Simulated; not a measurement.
# SrSi2Te2 (element-swapped structure): how the settings move a single-point run

How sensitive is a single-point run of SrSi2Te2 (element-swapped structure) to its settings? A reference run comes first, then four runs with altered input.

Method: reference: DFT PBE, plane waves, PAW, scalar-relativistic, no spin polarisation.

## Step 1: The starting structure

The structure is tetragonal, space group I4/mmm (No. 139). Conventional cell: a = 4.751 Å, b = 4.751 Å, c = 11.122 Å, α = 90.00°, β = 90.00°, γ = 90.00°. Around Te (site symmetry -4m2) lie 4 Si at 2.75 Å and 4 Te at 3.36 Å and 4 Sr at 3.66 Å. Si (site symmetry 4mm) is surrounded by 4 Te at 2.75 Å and 1 Si at 2.78 Å and 4 Sr at 3.64 Å. Sr (site symmetry 4/mmm) is surrounded by 10 Si at 3.64 to 4.17 Å and 8 Te at 3.66 Å.

As a file:

```
Te Si Sr
1.0
     0.00000    4.75113    0.00000
     4.75113    0.00000    0.00000
     2.37557    2.37557   -5.56119
Te Si Sr
2 2 1
Direct
  0.75000 0.25000 0.50000
  0.25000 0.75000 0.50000
  0.37500 0.37500 0.25000
  0.62500 0.62500 0.75000
  0.00000 0.00000 0.00000
```

## Step 2: Reference

input.yaml

```yaml
crystal:
  lattice:
    - [0.0, 4.751132, 0.0]
    - [4.751132, 0.0, 0.0]
    - [2.375566, 2.375566, -5.561188]
  atoms:
    - { symbol: Te, position: [0.75, 0.25, 0.5] }
    - { symbol: Te, position: [0.25, 0.75, 0.5] }
    - { symbol: Si, position: [0.375, 0.375, 0.25] }
    - { symbol: Si, position: [0.625, 0.625, 0.75] }
    - { symbol: Sr, position: [0.0, 0.0, 0.0] }
  symmetry: { tolerance: 0.0003 }
kpoints:
  mp_grid: { grid: [4, 4, 4], shift: [0, 0, 0] }
magnetization:
  spin_polarized: false
scf:
  occupations: { method: gaussian, width: 0.0288 }
hamiltonian:
  pseudopotentials: { kind: paw }
  xc: pbe
basis:
  ecutwfc: 420
output:
  forces: true
  stress: true
  eigenvalues: true
  write_density: true
  write_potential: true
  elf: true
  volumetric_format: npy
```

Run with:

```console
$ dft run input.yaml --threads 1 --pin off --max-ram 2560MiB --backend cpu --events-out ev --progress --plain --runs-dir out
```

What it wrote, shortened:

```text
Warning: RAYON_NUM_THREADS=1 ignored (pool sized by the plan → 1); use --threads N
[...]
Pseudopotentials: kind: paw
Pseudopotential: Te, paw, valence charge 16, recommended cutoff 420 eV (normal), Te.paw
Pseudopotential: Si, paw, valence charge 4, recommended cutoff 420 eV (normal), Si.paw
Pseudopotential: Sr, paw, valence charge 10, recommended cutoff 420 eV (normal), Sr.paw
Functional definition: PBE
[...]
Crystal: 5 atoms, lattice volume = 125.534 Å³
Basis set: ecut = 420 eV, 2443 PW (Γ), exchange–correlation on 64×64×90 points (8 copies of the dense FFT grid, shifted against one another)
Bands: 30, of which v1, the nominal top of the filled ones, is band 25 counted from 1 (24 counted from 0)
Symmetry: 16 space group operations
Space group: I4/mmm (ITA 139), of the structure as read, at distance tolerance 1.5e-3 Å
k-points: 13 of 64
[...]
SCF iter   1: F=—  HF=-18774.964555 eV  |F-HF|=—  |Δ(HF+E_count)|=         —  Δρ=3.46e-3  dr2=2.33e-2  ethr=1.77e-3  ⟨swp⟩=9.2  Hψ=2097  notcnv=0
[...]
SCF iter   7: F=-18774.958956 eV  HF=-18774.958956 eV  |F-HF|=2.74e-9  |Δ(HF+E_count)|=   5.97e-8  Δρ=4.09e-6  dr2=3.24e-8  ethr=2.00e-10  ⟨swp⟩=14.8  Hψ=3298  notcnv=0
[...]
SCF converged after 7 iterations
Free energy (F): -18774.958956 eV
[...]
E sigma→0 (E₀):  -18774.955742 eV
Entropy (-TS):   -0.006427 eV (-1.285 meV/atom)
Fermi energy:    10.405077 eV
[...]
--- Forces (eV/Å), atoms counted from 1 ---
  atom   1  Te     0.00000000     0.00000000     0.00000000
  atom   2  Te     0.00000000     0.00000000     0.00000000
  atom   3  Si     0.00000000     0.00000000     0.49942714
  atom   4  Si     0.00000000     0.00000000    -0.49942714
  atom   5  Sr    -0.00000000     0.00000000     0.00000000
[...]
--- Stress (GPa, compression-positive) ---
       10.783362       0.000000       0.000000
        0.000000      10.783362       0.000000
        0.000000       0.000000      -2.591069
  P = ⅓ Tr σ = 6.3252 GPa (63.252 kbar)
--- Band table (eV; the first three rows and the last of 13) ---
[...]
```

Wall time 4.8 s (1 thread of Arm Neoverse V1, shared host); peak memory 0.37 GiB.

## Step 3: Changing settings: lower_state_search standard, preconditioner kerker

Edit input.yaml of step 2 so:

```diff
@@ -18,2 +18,4 @@
   occupations: { method: gaussian, width: 0.0288 }
+  lower_state_search: standard
+  mixing: { preconditioner: kerker }
 hamiltonian:
@@ -27,5 +29 @@
   eigenvalues: true
-  write_density: true
-  write_potential: true
-  elf: true
-  volumetric_format: npy
```

Run with:

```console
$ dft run input.yaml --threads 1 --pin off --max-ram 2560MiB --backend cpu --events-out ev --progress --plain --runs-dir out
```

What it wrote, shortened:

```text
Warning: RAYON_NUM_THREADS=1 ignored (pool sized by the plan → 1); use --threads N
[...]
Pseudopotentials: kind: paw
Pseudopotential: Te, paw, valence charge 16, recommended cutoff 420 eV (normal), Te.paw
Pseudopotential: Si, paw, valence charge 4, recommended cutoff 420 eV (normal), Si.paw
Pseudopotential: Sr, paw, valence charge 10, recommended cutoff 420 eV (normal), Sr.paw
Functional definition: PBE
[...]
Crystal: 5 atoms, lattice volume = 125.534 Å³
Basis set: ecut = 420 eV, 2443 PW (Γ), exchange–correlation on 64×64×90 points (8 copies of the dense FFT grid, shifted against one another)
Bands: 30, of which v1, the nominal top of the filled ones, is band 25 counted from 1 (24 counted from 0)
Symmetry: 16 space group operations
Space group: I4/mmm (ITA 139), of the structure as read, at distance tolerance 1.5e-3 Å
k-points: 13 of 64
[...]
SCF iter   1: F=—  HF=-18774.964555 eV  |F-HF|=—  |Δ(HF+E_count)|=         —  Δρ=3.46e-3  dr2=2.33e-2  ethr=1.77e-3  ⟨swp⟩=9.2  Hψ=2097  notcnv=0
[...]
SCF iter   7: F=-18774.958956 eV  HF=-18774.958956 eV  |F-HF|=2.75e-9  |Δ(HF+E_count)|=   5.97e-8  Δρ=4.09e-6  dr2=3.24e-8  ethr=2.00e-10  ⟨swp⟩=9.8  Hψ=2002  notcnv=0
[...]
SCF converged after 7 iterations
Free energy (F): -18774.958956 eV
[...]
E sigma→0 (E₀):  -18774.955742 eV
Entropy (-TS):   -0.006427 eV (-1.285 meV/atom)
Fermi energy:    10.405077 eV
[...]
--- Forces (eV/Å), atoms counted from 1 ---
  atom   1  Te     0.00000000     0.00000000     0.00000000
  atom   2  Te     0.00000000     0.00000000     0.00000000
  atom   3  Si     0.00000000     0.00000000     0.49942689
  atom   4  Si     0.00000000     0.00000000    -0.49942689
  atom   5  Sr    -0.00000000     0.00000000     0.00000000
[...]
--- Stress (GPa, compression-positive) ---
       10.783362       0.000000       0.000000
        0.000000      10.783362       0.000000
        0.000000       0.000000      -2.591068
  P = ⅓ Tr σ = 6.3252 GPa (63.252 kbar)
--- Band table (eV; the first three rows and the last of 13) ---
[...]
```

Wall time 3.6 s (1 thread of Arm Neoverse V1, shared host); peak memory 0.36 GiB.

The changed input (search for lower states and mixing) leaves the energy the same to the digits printed.

## Step 4: Changed: mp_grid.grid [6, 6, 6], ecutwfc 800 eV

Edit input.yaml of step 2 so:

```diff
@@ -13,3 +13,3 @@
 kpoints:
-  mp_grid: { grid: [4, 4, 4], shift: [0, 0, 0] }
+  mp_grid: { grid: [6, 6, 6], shift: [0, 0, 0] }
 magnetization:
@@ -22,3 +22,3 @@
 basis:
-  ecutwfc: 420
+  ecutwfc: "800 eV"
 output:
@@ -27,5 +27 @@
   eigenvalues: true
-  write_density: true
-  write_potential: true
-  elf: true
-  volumetric_format: npy
```

Run with:

```console
$ dft run input.yaml --threads 1 --pin off --max-ram 2560MiB --backend cpu --events-out ev --progress --plain --runs-dir out
```

What it wrote, shortened:

```text
Warning: RAYON_NUM_THREADS=1 ignored (pool sized by the plan → 1); use --threads N
[...]
Pseudopotentials: kind: paw
Pseudopotential: Te, paw, valence charge 16, recommended cutoff 420 eV (normal), Te.paw
Pseudopotential: Si, paw, valence charge 4, recommended cutoff 420 eV (normal), Si.paw
Pseudopotential: Sr, paw, valence charge 10, recommended cutoff 420 eV (normal), Sr.paw
Functional definition: PBE
[...]
Crystal: 5 atoms, lattice volume = 125.534 Å³
Basis set: ecut = 800 eV, 6449 PW (Γ), exchange–correlation on 90×90×120 points (8 copies of the dense FFT grid, shifted against one another)
Bands: 30, of which v1, the nominal top of the filled ones, is band 25 counted from 1 (24 counted from 0)
Symmetry: 16 space group operations
Space group: I4/mmm (ITA 139), of the structure as read, at distance tolerance 1.5e-3 Å
k-points: 30 of 216
[...]
SCF iter   1: F=—  HF=-18774.830573 eV  |F-HF|=—  |Δ(HF+E_count)|=         —  Δρ=2.68e-3  dr2=2.36e-2  ethr=1.77e-3  ⟨swp⟩=9.6  Hψ=4922  notcnv=0
[...]
SCF iter   7: F=-18774.826732 eV  HF=-18774.826732 eV  |F-HF|=1.41e-8  |Δ(HF+E_count)|=   2.60e-8  Δρ=3.19e-6  dr2=1.69e-8  ethr=2.00e-10  ⟨swp⟩=10.4  Hψ=4407  notcnv=0
[...]
SCF converged after 7 iterations
Free energy (F): -18774.826732 eV
[...]
E sigma→0 (E₀):  -18774.826349 eV
Entropy (-TS):   -0.000767 eV (-0.153 meV/atom)
Fermi energy:    10.321299 eV
[...]
--- Forces (eV/Å), atoms counted from 1 ---
  atom   1  Te     0.00000000     0.00000000     0.00000000
  atom   2  Te     0.00000000     0.00000000     0.00000000
  atom   3  Si     0.00000000     0.00000000     0.52702098
  atom   4  Si     0.00000000     0.00000000    -0.52702098
  atom   5  Sr    -0.00000000     0.00000000     0.00000000
[...]
--- Stress (GPa, compression-positive) ---
       11.796166       0.000000       0.000000
        0.000000      11.796166       0.000000
        0.000000       0.000000      -2.596545
  P = ⅓ Tr σ = 6.9986 GPa (69.986 kbar)
--- Band table (eV; the first three rows and the last of 30) ---
[...]
```

Run time: 19 s. Hardware: 1 thread of Arm Neoverse V1, shared host; peak memory 0.59 GiB.

Changing the k-point mesh and cutoff moves the energy by +26.4 meV/atom, and the pressure goes from 6.3 to 7.0 GPa and the largest force goes from 0.50 to 0.53 eV/Å. More than one kind of setting changed, and this run alone doesn't tell their shares apart.

## Step 5: Variant: symmetry.detect false, mp_grid.grid [3, 3, 3], tolerance left out

Edit input.yaml of step 2 so:

```diff
@@ -11,5 +11,5 @@
     - { symbol: Sr, position: [0.0, 0.0, 0.0] }
-  symmetry: { tolerance: 0.0003 }
+  symmetry: { detect: false }
 kpoints:
-  mp_grid: { grid: [4, 4, 4], shift: [0, 0, 0] }
+  mp_grid: { grid: [3, 3, 3], shift: [0, 0, 0] }
 magnetization:
@@ -27,5 +27 @@
   eigenvalues: true
-  write_density: true
-  write_potential: true
-  elf: true
-  volumetric_format: npy
```

Run with:

```console
$ dft run input.yaml --threads 1 --pin off --max-ram 2560MiB --backend cpu --events-out ev --progress --plain --runs-dir out
```

What it wrote, shortened:

```text
Warning: RAYON_NUM_THREADS=1 ignored (pool sized by the plan → 1); use --threads N
[...]
Pseudopotentials: kind: paw
Pseudopotential: Te, paw, valence charge 16, recommended cutoff 420 eV (normal), Te.paw
Pseudopotential: Si, paw, valence charge 4, recommended cutoff 420 eV (normal), Si.paw
Pseudopotential: Sr, paw, valence charge 10, recommended cutoff 420 eV (normal), Sr.paw
Functional definition: PBE
[...]
Crystal: 5 atoms, lattice volume = 125.534 Å³
Basis set: ecut = 420 eV, 2443 PW (Γ), exchange–correlation on 64×64×90 points (8 copies of the dense FFT grid, shifted against one another)
Bands: 30, of which v1, the nominal top of the filled ones, is band 25 counted from 1 (24 counted from 0)
Symmetry: 1 space group operations
k-points: 14 of 27 (time reversal used)
[...]
SCF iter   1: F=—  HF=-18774.387439 eV  |F-HF|=—  |Δ(HF+E_count)|=         —  Δρ=4.29e-3  dr2=1.12e-1  ethr=1.77e-3  ⟨swp⟩=9.5  Hψ=2271  notcnv=0
[...]
SCF iter   8: F=-18774.366399 eV  HF=-18774.366399 eV  |F-HF|=2.56e-9  |Δ(HF+E_count)|=   1.32e-8  Δρ=1.55e-6  dr2=7.09e-9  ethr=2.00e-10  ⟨swp⟩=10.5  Hψ=2053  notcnv=0
[...]
SCF converged after 8 iterations
Free energy (F): -18774.366399 eV
[...]
E sigma→0 (E₀):  -18774.364971 eV
Entropy (-TS):   -0.002855 eV (-0.571 meV/atom)
Fermi energy:    10.338094 eV
[...]
--- Forces (eV/Å), atoms counted from 1 ---
  atom   1  Te     0.00000040     0.00000240    -0.00000009
  atom   2  Te     0.00000027    -0.00000282    -0.00000057
  atom   3  Si    -0.00000010     0.00000071     0.21049306
  atom   4  Si     0.00000011    -0.00000061    -0.21049327
  atom   5  Sr     0.00000006    -0.00000021    -0.00000077
[...]
--- Stress (GPa, compression-positive) ---
       13.513981      -0.000000      -0.000000
       -0.000000      13.513980      -0.000004
       -0.000000      -0.000004      -3.312791
  P = ⅓ Tr σ = 7.9051 GPa (79.051 kbar)
--- Band table (eV; the first three rows and the last of 14) ---
[...]
```

It took 6.3 s on 1 thread of Arm Neoverse V1, shared host; peak memory 0.33 GiB.

Changing the use of symmetry and k-point mesh moves the energy by +118.5 meV/atom, and the pressure goes from 6.3 to 7.9 GPa and the largest force goes from 0.50 to 0.21 eV/Å. The energy is not variational in the mesh, so the sign tells nothing. Of the settings changed, the mesh is the one that moves energies this far. The variant is not converged in its settings.

## Step 6: Variant: mp_grid.shift [0.5, 0.5, 0.5], dispersion d3bjatm, ecutrho_ratio 6

Edit input.yaml of step 2 so:

```diff
@@ -13,3 +13,3 @@
 kpoints:
-  mp_grid: { grid: [4, 4, 4], shift: [0, 0, 0] }
+  mp_grid: { grid: [4, 4, 4], shift: [0.5, 0.5, 0.5] }
 magnetization:
@@ -21,4 +21,6 @@
   xc: pbe
+  dispersion: d3bjatm
 basis:
   ecutwfc: 420
+  ecutrho_ratio: 6
 output:
@@ -27,5 +29 @@
   eigenvalues: true
-  write_density: true
-  write_potential: true
-  elf: true
-  volumetric_format: npy
```

Run with:

```console
$ dft run input.yaml --threads 1 --pin off --max-ram 2560MiB --backend cpu --events-out ev --progress --plain --runs-dir out
```

What it wrote, shortened:

```text
Warning: crystal.symmetry: narrowed to the stabiliser of the k-point mesh — unitary ops 16 → 8; excluded 8 operations that carry a point of the 4×4×4 mesh (shift [0.5, 0.5, 0.5]) off the mesh (the run samples exactly the mesh kpoints.mp_grid names, as under crystal.symmetry.detect: false, [...]
Warning: RAYON_NUM_THREADS=1 ignored (pool sized by the plan → 1); use --threads N
[...]
Pseudopotentials: kind: paw
Pseudopotential: Te, paw, valence charge 16, recommended cutoff 420 eV (normal), Te.paw
Pseudopotential: Si, paw, valence charge 4, recommended cutoff 420 eV (normal), Si.paw
Pseudopotential: Sr, paw, valence charge 10, recommended cutoff 420 eV (normal), Sr.paw
Functional definition: PBE
[...]
Crystal: 5 atoms, lattice volume = 125.534 Å³
Basis set: ecut = 420 eV, 2443 PW (Γ), exchange–correlation on 80×80×108 points (8 copies of the dense FFT grid, shifted against one another)
Bands: 30, of which v1, the nominal top of the filled ones, is band 25 counted from 1 (24 counted from 0)
Symmetry: 8 space group operations
k-points: 15 of 64
[...]
SCF iter   1: F=—  HF=-18776.598434 eV  |F-HF|=—  |Δ(HF+E_count)|=         —  Δρ=3.57e-3  dr2=4.48e-2  ethr=1.77e-3  ⟨swp⟩=8.8  Hψ=2407  notcnv=0
[...]
SCF iter   7: F=-18776.589763 eV  HF=-18776.589763 eV  |F-HF|=7.49e-10  |Δ(HF+E_count)|=   1.91e-7  Δρ=5.69e-6  dr2=4.38e-8  ethr=2.00e-10  ⟨swp⟩=7.9  Hψ=2575  notcnv=0
[...]
SCF converged after 7 iterations
Free energy (F): -18776.589763 eV
[...]
E sigma→0 (E₀):  -18776.587872 eV
Entropy (-TS):   -0.003782 eV (-0.756 meV/atom)
Fermi energy:    10.445500 eV
[...]
--- Forces (eV/Å), atoms counted from 1 ---
  atom   1  Te     0.00000000    -0.00000000     0.00000000
  atom   2  Te     0.00000000     0.00000000     0.00000000
  atom   3  Si     0.00000000     0.00000000     1.50461343
  atom   4  Si     0.00000000     0.00000000    -1.50461343
  atom   5  Sr    -0.00000000    -0.00000000     0.00000000
[...]
--- Stress (GPa, compression-positive) ---
        8.112795       0.904127       0.000000
        0.904127       8.112795       0.000000
        0.000000       0.000000      -1.241433
  P = ⅓ Tr σ = 4.9947 GPa (49.947 kbar)
--- Band table (eV; the first three rows and the last of 15) ---
[...]
```

Run time: 4.6 s. Hardware: 1 thread of Arm Neoverse V1, shared host; peak memory 0.42 GiB.

Changing the k-point mesh, dispersion term and numerical grids moves the energy by -326.2 meV/atom, and the pressure goes from 6.3 to 5.0 GPa and the largest force goes from 0.50 to 1.50 eV/Å. The dispersion term itself accounts for -379.4 meV/atom of it.

## Step 7: All runs together

| run | ending | energy change | pressure (GPa) | gap (eV) | force (eV/Å) | cycles | time |
| --- | --- | --- | --- | --- | --- | --- | --- |
| reference | converged | 0 | 6.3 | 0.00 | 0.50 | 7 | 4.8 s |
| 1: lower_state_search standard, preconditioner kerker | converged | 0.0 meV/atom | 6.3 | 0.00 | 0.50 | 7 | 3.6 s |
| 2: mp_grid.grid [6, 6, 6], ecutwfc 800 eV | converged | +26.4 meV/atom | 7.0 | 0.00 | 0.53 | 7 | 19 s |
| 3: symmetry.detect false, mp_grid.grid [3, 3, 3], tolerance left out | converged | +118.5 meV/atom | 7.9 | 0.00 | 0.21 | 8 | 6.3 s |
| 4: mp_grid.shift [0.5, 0.5, 0.5], dispersion d3bjatm, ecutrho_ratio 6 | converged | -326.2 meV/atom (offset of the dispersion model) | 5.0 | 0.00 | 1.50 | 7 | 4.6 s |

Times don't compare one to one where runs were asked for different outputs or read a saved state (see the inputs); cycles may leave out searches for a lower state.

Residual by cycle in the longest SCF loop of each run; runs are numbered as in the table. The quantity is the density residual dr2, in eV.

| cycle | reference | run 1 | run 2 | run 3 | run 4 |
| --- | --- | --- | --- | --- | --- |
| 1 | 0.0233 | 0.0233 | 0.0236 | 0.112 | 0.0448 |
| 2 | 0.00896 | 0.00896 | 0.00368 | 0.015 | 0.0153 |
| 3 | 5.0e-4 | 5.0e-4 | 2.4e-4 | 0.00104 | 5.7e-4 |
| 4 | 1.3e-4 | 1.3e-4 | 4.3e-5 | 6.0e-4 | 1.6e-4 |
| 5 | 9.6e-6 | 9.6e-6 | 1.6e-6 | 9.5e-5 | 2.0e-5 |
| 6 | 3.4e-7 | 3.4e-7 | 1.5e-7 | 6.3e-6 | 1.1e-6 |
| 7 | 3.2e-8 | 3.2e-8 | 1.7e-8 | 3.7e-7 | 4.4e-8 |
| 8 | - | - | - | 7.1e-9 | - |

What this shows: Of the converged runs whose energies compare with the reference's, «symmetry.detect false, mp_grid.grid [3, 3, 3], tolerance left out» moves the energy most (+118.5 meV/atom). Of the variants the dearest is «mp_grid.grid [6, 6, 6], ecutwfc 800 eV» (19 s), the cheapest «lower_state_search standard, preconditioner kerker» (3.6 s), on a shared host.

The reference is no final answer either: its mesh is coarse for a cell with so small a gap or none; the structure is made up and not relaxed.
